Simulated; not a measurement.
This script drives the program's Python interface.

`run_methods.py`:
```python
# -*- coding: utf-8 -*-
"""CH6AlBSSe at several levels of theory."""

from pathlib import Path
import warnings

import dft as az
import numpy as np

BASIS = "def2-SVP"

warnings.simplefilter("ignore", az.DeckWarning)

geometry_ang = [
    ("C", [-0.598, -0.7309, 1.5045]),
    ("B", [0.6634, -1.0383, 0.6741]),
    ("Se", [0.4973, -1.6555, -1.2475]),
    ("Al", [0.7467, 0.6267, -1.997]),
    ("S", [-1.2015, 1.8744, -2.1279]),
    ("H", [-1.1943, 0.1482, 0.9804]),
    ("H", [-0.3457, -0.3591, 2.5215]),
    ("H", [-1.2568, -1.5667, 1.5449]),
    ("H", [1.7324, -0.9101, 1.2244]),
    ("H", [2.097, 1.2607, -2.3061]),
    ("H", [-1.0751, 2.2938, -0.7506]),
]
molecule = az.Crystal.molecule()
for symbol, xyz in geometry_ang:
    molecule = molecule.atom(symbol, xyz)

calc = molecule.calculation().basis(gaussian=BASIS)

print("functional    E (Ha)        dipole (D)   HOMO (eV)  LUMO (eV)")
for name in ["pbe0", "r2scan", "revpbe", "r2scan0", "blyp", "b3lyp"]:
    summary = calc.functional(name).forces().orbitals().run(runs_dir="runs").report
    lines = Path(summary["orbitals_path"]).read_text().splitlines()
    field_of = lambda key: [line.split("=")[1].strip() for line in lines if line.startswith(key)]
    orbitals = [(27.211386 * float(e), s, float(n)) for e, s, n in zip(field_of("Ene="), field_of("Spin="), field_of("Occup="))]
    homo = max(e for e, _, n in orbitals if n > 0.5)
    lumo = min(e for e, _, n in orbitals if n < 0.5)
    dipole = 4.803205 * np.linalg.norm(summary["charge_distribution"]["dipole_moment_e_ang"])
    print(f"{name:10s} {summary['free_energy_ev'] / 27.211386246:14.6f} {dipole:9.3f} {homo:11.3f} {lumo:10.3f}")
```

It is started by `python run_methods.py`. How long does it take on 1 thread of Arm Neoverse V2, on a shared host, and how much memory does it need?

It took about 58 s, with a peak of 0.41 GiB, for 6 runs of the engine.

```console
$ python run_methods.py
functional    E (Ha)        dipole (D)   HOMO (eV)  LUMO (eV)
pbe0         -3107.632514     1.569      -6.475     -2.662
r2scan       -3108.155691     1.589      -5.620     -3.217
revpbe       -3107.910952     1.382      -5.291     -3.310
r2scan0      -3108.135665     1.677      -6.661     -2.554
blyp         -3108.234573     1.229      -5.076     -3.183
b3lyp        -3108.334259     1.391      -6.165     -2.762
```

Reading the output:
- Total energies depend on the basis set; only differences at equal settings carry meaning.
- The geometry is a force-field or estimated start, not a minimum of this method, and the basis set is short of its limit. A lower total doesn't mark the better method: functionals have no common bound, and MP2 and coupled cluster aren't variational.
- b3lyp holds the VWN-RPA fit, as in Gaussian; the form of ORCA and Turbomole is b3lyp5.
- Levels such as HOMO and LUMO are orbital energies: with these approximate functionals they aren't the ionisation energy and electron affinity, and their gap isn't the fundamental gap.
